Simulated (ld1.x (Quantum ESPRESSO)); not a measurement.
**Rhenium: generating and testing an ultrasoft potential**

Task: generate the file, and judge it by its errors in other configurations, its logarithmic derivatives, its ghosts and its cutoff.

Method: ld1.x (Quantum ESPRESSO) 7.5, PBEsol, scalar-relativistic.

**1. The atom and the settings**

Typed settings, in words:

* element: rhenium (Re, Z = 75)
* type: ultrasoft
* frozen core: [Kr] 4d10 4f14 5s2
* valence charge: 13
* reference configuration: 5p6 5d4 6s0 6p0 (charge +3)
* partial waves: 6s (bound, empty): rcut 2.20, rcutus 2.40 bohr; 6s channel at 0.85 Ry: rcut 2.20, rcutus 2.40 bohr; 5p (bound): rcut 1.55, rcutus 1.95 bohr; 6p (bound, empty): rcut 1.55, rcutus 1.95 bohr; 5d (bound): rcut 2.05, rcutus 2.20 bohr; 5d channel at -1.1 Ry: rcut 2.05, rcutus 2.20 bohr
* local potential: all-electron potential smoothed inside 2.05 bohr (lloc = -2)
* core correction: Bessel-smoothed model core inside 1.70 bohr
* augmentation charge: built from norm-conserving waves at rcut, not smoothed further

The nodes and maxima of the atom's own shells, from an earlier all-electron run, set the scale for the radii.

All-electron outer shells of the reference configuration (PBEsol, scalar-relativistic, ld1.x):

```csv
shell,level (eV),outermost node (bohr),outermost maximum (bohr)
5p,-76.57,0.56,1.06
4f,-72.31,–,0.41
5d,-33.09,0.62,1.38
6s,-29.34,1.22,2.30
6p,-21.31,1.43,2.77
5f,-9.85,0.82,3.70
```

**2. Generating the potential**

The input, Re.in:

```
 &input
   title='Re', zed=75., rel=1, dft='PBESOL', iswitch=3,
   config='[Xe] 4f14 5d4 6s0 6p0',
   nld=3, rlderiv=2.60, eminld=-8.0, emaxld=5.0, deld=0.04
 /
 &inputp
   pseudotype=3, tm=.true., lloc=-2, rcloc=2.05,
   nlcc=.true., new_core_ps=.true., rcore=1.70,
   file_pseudopw='Re.UPF', file_wfcaegen='ae.wfc', file_wfcncgen='nc.wfc', file_beta='beta', file_chi='chi', file_wfcusgen='us.wfc'
 /
6
6S  1  0   0.00   0.00  2.20  2.40  0.0
6S  1  0   0.00   0.85  2.20  2.40  0.0
5P  2  1   6.00   0.00  1.55  1.95  0.0
6P  3  1   0.00   0.00  1.55  1.95  0.0
5D  3  2   4.00   0.00  2.05  2.20  0.0
5D  3  2   0.00  -1.10  2.05  2.20  0.0
 &test
   configts(1)='5p6 5d4 6s0 6p0'
 /
```

On the command line:

```
ld1.x < Re.in > Re.out
```

Output in Re.out (without the banner and most projector matrices):

```text
     Program LD1 v.7.5
     --------------------------- All-electron run ----------------------------

     Re
     scalar relativistic calculation

     atomic number is 75.00
     dft =PBESOL   lsd =0 sic =0 latt =0  beta=0.20 tr2=1.0E-14
     Exchange-correlation= PBESOL
                           (   1   4  10   8   0   0   0)
     mesh =1275 r(mesh) = 100.23444 a.u. xmin = -7.00 dx = 0.01250
     1 Ry =  13.60569312 eV, c = 137.03599908

     n l     nl                  e(Ry)          e(Ha)          e(eV)
     1 0     1S 1( 2.00)     -5267.7632     -2633.8816    -71671.5698
     2 0     2S 1( 2.00)      -915.1738      -457.5869    -12451.5738
     2 1     2P 1( 6.00)      -798.9620      -399.4810    -10870.4314
     3 0     3S 1( 2.00)      -213.5579      -106.7789     -2905.6030
     3 1     3P 1( 6.00)      -179.2984       -89.6492     -2439.4784
     4 0     4S 1( 2.00)       -46.2872       -23.1436      -629.7691
     4 1     4P 1( 6.00)       -35.0502       -17.5251      -476.8828
     3 2     3D 1(10.00)      -140.4658       -70.2329     -1911.1347
     5 0     5S 1( 2.00)        -8.4579        -4.2290      -115.0759
     5 1     5P 1( 6.00)        -5.6279        -2.8139       -76.5709
     4 2     4D 1(10.00)       -20.9595       -10.4797      -285.1680
     4 3     4F 1(14.00)        -5.3148        -2.6574       -72.3110
     5 2     5D 1( 4.00)        -2.4319        -1.2159       -33.0876
     6 0     6S 1( 0.00)        -2.1563        -1.0781       -29.3374
     6 1     6P 1( 0.00)        -1.5659        -0.7830       -21.3057

     final scf error:  8.1E-15 reached in  22 iterations

     Etot =  -33370.888725 Ry,  -16685.444363 Ha, -454034.071240 eV

     Ekin =   36882.621633 Ry,   18441.310817 Ha,  501813.631512 eV
     Encl =  -82466.440410 Ry,  -41233.220205 Ha,-1122013.081161 eV
     Eh   =   12862.310171 Ry,    6431.155085 Ha,  175000.645034 eV
     Exc  =    -649.380119 Ry,    -324.690060 Ha,   -8835.266626 eV

     normalization and overlap integrals

     s(1S/1S) =  1.000000  <r> =   0.0180  <r2> =    0.0004  r(max) =   0.0112
     s(2S/2S) =  1.000000  <r> =   0.0762  <r2> =    0.0069  r(max) =   0.0644
     s(2P/2P) =  1.000000  <r> =   0.0684  <r2> =    0.0057  r(max) =   0.0527
     s(3S/3S) =  1.000000  <r> =   0.1975  <r2> =    0.0446  r(max) =   0.1818
     s(3P/3P) =  1.000000  <r> =   0.1979  <r2> =    0.0454  r(max) =   0.1795
     s(4S/4S) =  1.000000  <r> =   0.4406  <r2> =    0.2192  r(max) =   0.4148
     s(4P/4P) =  1.000000  <r> =   0.4687  <r2> =    0.2499  r(max) =   0.4306
     s(3D/3D) =  1.000000  <r> =   0.1793  <r2> =    0.0377  r(max) =   0.1470
     s(5S/5S) =  1.000000  <r> =   1.0326  <r2> =    1.1966  r(max) =   0.9347
     s(5P/5P) =  1.000000  <r> =   1.1963  <r2> =    1.6173  r(max) =   1.0592
     s(4D/4D) =  1.000000  <r> =   0.5001  <r2> =    0.2896  r(max) =   0.4415
     s(4F/4F) =  1.000000  <r> =   0.5797  <r2> =    0.4174  r(max) =   0.4148
     s(5D/5D) =  1.000000  <r> =   1.6748  <r2> =    3.2434  r(max) =   1.3771
     s(6S/6S) =  1.000000  <r> =   2.5198  <r2> =    7.0844  r(max) =   2.2991
     s(6P/6P) =  1.000000  <r> =   3.0595  <r2> =   10.4535  r(max) =   2.7732

     ------------------------ End of All-electron run ------------------------

     --------------------- Generating US pseudopotential ---------------------

      Generating local potential from pseudized AE potential:
      Matching radius rcloc =   2.0500
      Enforcing V''(0)=0 (lloc=-2)

      Local pseudo, rcloc= 2.029 Estimated cut-off energy=     7.50 Ry

      Computing core charge for nlcc:

       r > 1.70 : true rho core
      Core charge pseudized with two Bessel functions
      Integrated core pseudo-charge :   4.33

      Wfc   6S  rcut= 2.187  Using Troullier-Martins method
      Wfc-us  6S rcutus= 2.417  Estimated cut-off energy=     7.83 Ry

      Wfc   6S  rcut= 2.187  Using Troullier-Martins method
      Wfc-us  6S rcutus= 2.417  Estimated cut-off energy=    84.62 Ry

      Wfc   5P  rcut= 1.541  Using Troullier-Martins method
      Wfc-us  5P rcutus= 1.930  Estimated cut-off energy=    23.18 Ry

      Wfc   6P  rcut= 1.541  Using Troullier-Martins method
      Wfc-us  6P rcutus= 1.930  Estimated cut-off energy=    43.39 Ry

      Wfc   5D  rcut= 2.029  Using Troullier-Martins method
      Wfc-us  5D rcutus= 2.187  Estimated cut-off energy=    24.64 Ry

      Wfc   5D  rcut= 2.029  Using Troullier-Martins method
      Wfc-us  5D rcutus= 2.187  Estimated cut-off energy=    37.75 Ry

     ------------------- End of pseudopotential generation -------------------

     [... the all-electron block is printed once more ...]


     Computing logarithmic derivative in   2.58903

       Warning: n=3, l=1 expected 1 nodes, found 2
       Setting wfc to zero for this iteration
       (This warning will only be printed once per wavefunction)

       Zero norm: self consistency problem; state:  4 (l=  1, j=0.0)
     Computing logarithmic derivative in   2.58903
     Computing the partial wave expansion
     R is outside the sphere for l=    0 j= 0.00
     R is outside the sphere for l=    0 j= 0.00
     R is outside the sphere for l=    1 j= 0.00
     R is outside the sphere for l=    1 j= 0.00
     R is outside the sphere for l=    2 j= 0.00
     R is outside the sphere for l=    2 j= 0.00

     ---------------------- Testing the pseudopotential ----------------------

     Re
     scalar relativistic calculation

     atomic number is 75.00   valence charge is 13.00
     dft =PBESOL   lsd =0 sic =0 latt =0  beta=0.20 tr2=1.0E-14
     mesh =1275 r(mesh) = 100.23444 xmin = -7.00 dx = 0.01250

     n l     nl             e AE (Ry)        e PS (Ry)    De AE-PS (Ry)
     2 1     5P   1( 6.00)       -5.62786       -5.62786        0.00000
     3 2     5D   1( 4.00)       -2.43189       -2.43189        0.00000
     1 0     6S   1( 0.00)       -2.15626       -2.15626        0.00000
     3 1     6P   1( 0.00)       -1.56594       -1.56594        0.00000

     eps = 4.1E-15  iter =  3

     Etot =  -33370.888725 Ry,  -16685.444363 Ha, -454034.071240 eV
     Etotps =  -111.595215 Ry,     -55.797607 Ha,   -1518.330243 eV

     Ekin =      33.760489 Ry,      16.880244 Ha,     459.334847 eV
     Encl =    -174.646854 Ry,     -87.323427 Ha,   -2376.191504 eV
     Ehrt =      65.133634 Ry,      32.566817 Ha,     886.188239 eV
     Ecxc =     -19.120188 Ry,      -9.560094 Ha,    -260.143417 eV
     (Ecc =      -5.224137 Ry,      -2.612069 Ha,     -71.078007 eV)
     Epseu=     -16.722295 Ry,      -8.361147 Ha,    -227.518408 eV

     ---------------------- End of pseudopotential test ----------------------
```

Run time: 1.1 s. Hardware: 1 thread of Neoverse-V1, shared host. (Generation and the later configuration tests together.)

All-electron and pseudo partial waves u(r) = r·R(r), from the program's wave files:

| r (bohr) | 5d AE | 5d PS | 6s AE | 6s PS |
| --- | --- | --- | --- | --- |
| 0.120 | 0.2574 | 0.0017 | -0.1402 | 0.0367 |
| 0.240 | -0.1280 | 0.0136 | 0.0649 | 0.0742 |
| 0.360 | -0.3875 | 0.0438 | 0.2470 | 0.1131 |
| 0.480 | -0.2932 | 0.0974 | 0.0573 | 0.1540 |
| 0.600 | -0.0364 | 0.1751 | -0.2025 | 0.1973 |
| 0.720 | 0.2389 | 0.2733 | -0.3618 | 0.2432 |
| 0.840 | 0.4707 | 0.3846 | -0.3921 | 0.2916 |
| 0.960 | 0.6422 | 0.4991 | -0.3222 | 0.3421 |
| 1.080 | 0.7559 | 0.6059 | -0.1908 | 0.3941 |
| 1.200 | 0.8213 | 0.6952 | -0.0316 | 0.4469 |
| 1.320 | 0.8487 | 0.7597 | 0.1319 | 0.4993 |
| 1.440 | 0.8482 | 0.7955 | 0.2845 | 0.5500 |
| 1.560 | 0.8275 | 0.8028 | 0.4179 | 0.5979 |
| 1.680 | 0.7929 | 0.7852 | 0.5280 | 0.6414 |
| 1.800 | 0.7493 | 0.7490 | 0.6140 | 0.6792 |
| 1.920 | 0.7002 | 0.7014 | 0.6769 | 0.7100 |
| 2.040 | 0.6485 | 0.6489 | 0.7188 | 0.7327 |
| 2.160 | 0.5960 | 0.5960 | 0.7423 | 0.7465 |
| 2.280 | 0.5442 | 0.5442 | 0.7498 | 0.7504 |
| 2.400 | 0.4942 | 0.4942 | 0.7444 | 0.7444 |
| 2.520 | 0.4466 | 0.4466 | 0.7285 | 0.7285 |
| 2.640 | 0.4019 | 0.4019 | 0.7046 | 0.7046 |
| 2.760 | 0.3603 | 0.3603 | 0.6745 | 0.6745 |
| 2.880 | 0.3219 | 0.3219 | 0.6403 | 0.6403 |
| 3.000 | 0.2868 | 0.2868 | 0.6031 | 0.6031 |
| 3.120 | 0.2549 | 0.2549 | 0.5645 | 0.5645 |

**3. Configuration tests**

The input, Re.test.in:

```
 &input
   title='Re', zed=75., rel=1, dft='PBESOL', iswitch=2,
   config='[Xe] 4f14 5d4 6s0 6p0'
 /
 &test
   file_pseudo='Re.UPF', nconf=8,
   configts(1)='5p6 5d4 6s0 6p0',
   configts(2)='5p6 5d5 6s2 6p0',
   configts(3)='5p6 5d5 6s1 6p0',
   configts(4)='5p6 5d5 6s0 6p0',
   configts(5)='5p6 5d4 6s2 6p0',
   configts(6)='5p6 5d4 6s2 6p1',
   configts(7)='5p6 5d5 6s1.5 6p0',
   configts(8)='5p5 5d5 6s2 6p0'
 /
```

On the command line:

```
ld1.x < Re.test.in > Re.test.out
```

Re.test.out, the pseudopotential blocks, each with the warnings that came before it:

```text
     Warning: n=3, l=1 expected 1 nodes, found 2
     ---------------------- Testing the pseudopotential ----------------------

     Re
     scalar relativistic calculation

     atomic number is 75.00   valence charge is 13.00
     dft =PBESOL   lsd =0 sic =0 latt =0  beta=0.20 tr2=1.0E-14
     mesh =1275 r(mesh) = 100.23444 xmin = -7.00 dx = 0.01250

     n l     nl             e AE (Ry)        e PS (Ry)    De AE-PS (Ry)
     2 1     5P   1( 6.00)       -5.62786       -5.62786        0.00000
     3 2     5D   1( 4.00)       -2.43189       -2.43189        0.00000
     1 0     6S   1( 0.00)       -2.15626       -2.15626        0.00000
     3 1     6P   1( 0.00)       -1.56594       -1.56594        0.00000

     eps = 4.1E-15  iter =  3

     Etot =  -33370.888725 Ry,  -16685.444363 Ha, -454034.071240 eV
     Etotps =  -111.595215 Ry,     -55.797607 Ha,   -1518.330243 eV

     Ekin =      33.760489 Ry,      16.880244 Ha,     459.334847 eV
     Encl =    -174.646854 Ry,     -87.323427 Ha,   -2376.191504 eV
     Ehrt =      65.133634 Ry,      32.566817 Ha,     886.188239 eV
     Ecxc =     -19.120188 Ry,      -9.560094 Ha,    -260.143417 eV
     (Ecc =      -5.224137 Ry,      -2.612069 Ha,     -71.078007 eV)
     Epseu=     -16.722295 Ry,      -8.361147 Ha,    -227.518407 eV

     ---------------------- End of pseudopotential test ----------------------
```

7 tests gave no usable energy difference (5p6 5d5 6s2 6p0; 5p6 5d5 6s1 6p0; 5p6 5d5 6s0 6p0; 5p6 5d4 6s2 6p0; others); the test run stopped with "negative rho".

**4. Scattering by logarithmic derivatives**

Taken from the files of the generation run. The phase is arctan(r·u′/u) with u = r·R, unwrapped, with energies in Ry. A pole is an energy at which the radial function vanishes at the test radius. The pseudo phase is shifted by a multiple of π to meet the all-electron one at the reference energy. Levels narrower than the energy grid can be missing from the poles. Left out: s, where the overlap operator is not positive , so their phases aren't trusted. The last column is the largest difference on the grid between −1 and +1 Ry.

| channel | radius (bohr) | reference (Ry) | poles AE | poles PS | window around the reference with phases within 0.05 rad (Ry) | largest difference near zero (rad) |
| --- | --- | --- | --- | --- | --- | --- |
| p | 2.59 | -1.57 | -5.55, 1.84 | -5.55, -1.34, 4.87 | not even at the reference energy | 2.885 |
| d | 2.59 | -2.43 | -1.97, 4.79 | -2.21, -1.57 | -2.6 to -2.3 | 3.002 |

Phases (rad) along the scan:

```csv
E (Ry),d AE,d PS,p AE,p PS
-8.00,1.412,1.413,1.399,1.401
-7.52,1.405,1.406,1.389,1.391
-7.04,1.397,1.398,1.375,1.377
-6.56,1.388,1.388,1.354,1.357
-6.08,1.376,1.377,1.301,1.306
-5.60,1.362,1.362,-1.477,-1.477
-5.12,1.344,1.343,-1.743,-1.737
-4.64,1.319,1.317,-1.786,-1.777
-4.16,1.283,1.278,-1.820,-1.807
-3.68,1.219,1.206,-1.860,-1.838
-3.20,1.062,1.023,-1.913,-1.877
-2.72,0.097,-0.040,-1.996,-1.928
-2.24,-1.416,-1.498,-2.143,-2.004
-1.76,-1.639,-4.656,-2.466,-2.126
-1.28,-1.739,-4.766,-3.239,-5.486
-0.80,-1.823,-4.825,-4.027,-5.943
-0.32,-1.926,-4.870,-4.360,-6.656
0.16,-2.099,-4.913,-4.511,-7.177
0.64,-2.488,-4.959,-4.597,-7.435
1.12,-3.383,-5.015,-4.653,-7.572
1.60,-4.093,-5.091,-4.694,-7.654
2.08,-4.371,-5.205,-4.729,-7.709
2.56,-4.501,-5.399,-4.759,-7.749
3.04,-4.577,-5.763,-4.788,-7.779
3.52,-4.627,-6.380,-4.819,-7.804
4.00,-4.665,-6.959,-4.856,-7.824
4.48,-4.695,-7.283,-4.901,-7.841
4.96,-4.721,-7.455,-4.966,-7.857
```

**5. Plane-wave convergence, by spherical Bessel functions**

This step uses the generator's waves and projectors in a separate script. Basis: spherical Bessel functions vanishing at 20 bohr, q² up to the cutoff; potential fixed at the reference.

Even at 400 Ry an occupied level stays 608 mRy from its reference, so no cutoffs are read; the levels have long settled, so the basis size isn't the cause: the level found isn't the valence state, or the test fails for this file. The overlap operator is not positive in s (lowest eigenvalue -0.024), so the test is not defined there. The ghost test is not conclusive.

**6. What came out**

| quantity | value |
| --- | --- |
| cutoffs | not determined |
| bound ghosts | not determined |
| configuration tests | no usable energy difference |
| largest phase difference near zero energy, channels read | 3.002 rad |
| lowest eigenvalue of the overlap (Bessel basis) | -0.024 (s) |

In words: The overlap operator is not positive definite in s, so a plane-wave run would break down once the basis is large enough. The test run broke off, so later configurations gave nothing; no test gave an energy difference. Even at 400 Ry an occupied level stays 608 mRy from its reference, so no cutoffs are read; the levels have long settled, so the basis size isn't the cause: the level found isn't the valence state, or the test fails for this file. Ghosts could not be judged. Of the channels read, d scatters worst near zero energy, by up to 3.00 rad. A step near π is an extra or missing state, not a misfit of shape. Note that the frozen 4f shell (-72 eV) lies hardly deeper, if at all, than the valence 5p shell (-77 eV). These are tests on the free atom; a crystal test is still owed.
